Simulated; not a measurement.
# BFH₄O₂ (built from SMILES F.OBO): search for a transition state

Aim: find the saddle point of a four-centre ligand exchange that is to form B1–F6, H2–H5 and break B1–H2, H5–F6, prove it by its vibrations, and relax downhill on both sides to see what it joins.

Program: an electronic-structure code, Gaussian basis. Level of theory: PBE0-D4, def2-SVP first, then def2-TZVP. These are calculated values, not measurements.

153 further runs of the same task are left out: 1 that didn't finish, 152 set aside as unsound or not needed.

### Step 1. The system as given

The guess: 8 atoms, charge 0, spin multiplicity 1.

Atoms are counted from 1 here; the program's logs count them from 0.

Bond lengths: B1–O3 1.344 Å, B1–O4 1.344 Å, O3–H7 0.956 Å, O4–H8 0.956 Å. Angles: O3–B1–O4 124.9°, B1–O3–H7 118.5°, B1–O4–H8 115.5°.

As a file:

```mol
BFH4O2
  3D, bonds by distance, orders not assigned

  8  4  0  0  0  0  0  0  0  0999 V2000
   -0.0363    0.1269    0.1130 B   0  0
    1.1868    0.6360   -0.6267 H   0  0
   -1.2177    0.3531   -0.4867 O   0  0
    0.2049    0.2932    1.4251 O   0  0
    1.2036   -0.3452   -0.6454 H   0  0
    0.5811   -1.3543   -0.4025 F   0  0
   -1.3561    0.0049   -1.3664 H   0  0
   -0.5664    0.2855    1.9897 H   0  0
  1  3  8  0
  1  4  8  0
  3  7  8  0
  4  8  8  0
M  END
```

Distances that are to change: B1–F6 1.69 Å, H2–H5 0.98 Å, B1–H2 1.52 Å, H5–F6 1.21 Å.

### Step 2. Relaxing the guess with the reacting distances held

The input, hold/in.yaml:

```yaml
crystal:
  periodic: [false, false, false]
  atoms:
    - {symbol: B, position_ang: [-0.036300, 0.126900, 0.113000]}
    - {symbol: H, position_ang: [1.186800, 0.636000, -0.626700]}
    - {symbol: O, position_ang: [-1.217700, 0.353100, -0.486700]}
    - {symbol: O, position_ang: [0.204900, 0.293200, 1.425100]}
    - {symbol: H, position_ang: [1.203600, -0.345200, -0.645400]}
    - {symbol: F, position_ang: [0.581100, -1.354300, -0.402500]}
    - {symbol: H, position_ang: [-1.356100, 0.004900, -1.366400]}
    - {symbol: H, position_ang: [-0.566400, 0.285500, 1.989700]}
basis:
  gaussian: {orbitals: def2-SVP}
hamiltonian: {xc: pbe0, dispersion: d4}
relax: {f_tol: 0.08, max_steps: 120, escape_saddle: false, constraints: [{distance: [0, 5]}, {distance: [1, 4]}, {distance: [0, 1]}, {distance: [4, 5]}]}
```

Command:

```console
$ dft run in.yaml --threads 2 --pin off --events-out ev --progress --plain --max-ram 4352MiB
```

Further steps of the session: Force constants to start from; Saddle search in the small basis; Saddle search in triple zeta; Checking the order of the point; Relaxing after a step of 0.30 Å one way along the mode; Relaxing after a step of 0.30 Å the other way along the mode.

Before running it: what results should come out? Wanted: imaginary mode; barrier from the start side; barrier from the end side; energy of the step; pairs that change; zero-point energy at the saddle.

**Answer**, as computed:

| quantity | value |
| --- | --- |
| imaginary mode | 1154i cm⁻¹ |
| barrier from the start side | 139.4 kJ/mol |
| barrier from the end side | 226.2 kJ/mol |
| energy of the step | -86.7 kJ/mol |
| pairs that change | B1–F6 formed, H2–H5 formed, B1–H2 broken, H5–F6 broken |
| zero-point energy at the saddle | 1.398 eV |

One imaginary mode, 1154i cm⁻¹, makes this a first-order saddle. Going downhill both ways gives the intended start and end. At PBE0-D4/def2-TZVP the electronic barrier is 139.4 kJ/mol, about 56 kT at 298 K, and the step runs 86.7 kJ/mol downhill. The barrier is thin enough for tunnelling; the leading (Wigner) term alone is a factor of 2.3 at 298 K. A step off the saddle overshot and began above it in energy, so the link to its end is likely but not proven. Lower complexes than these ends may exist.

Timing: 160 of the runs behind this (inputs of 2 to 8 atoms) needed 0.1 to 94 s of wall time each (median 1.7 s), on 2 threads of Arm Neoverse V1. For example: PBE0-D4/def2-SVP (5 runs, 8 atoms), 0.75 to 40 s each; PBE0-D4/def2-TZVP relaxation (4 runs, 2 to 6 atoms), 0.15 to 8.5 s each; PBE0-D4/def2-TZVP vibrational analysis (7 runs, 2 to 8 atoms), 0.25 to 76 s each; PBE0-D4/def2-TZVP (2 runs, 8 atoms), 40 to 94 s each. This isn't a like-for-like benchmark. The hosts were shared, and the program was a development build.
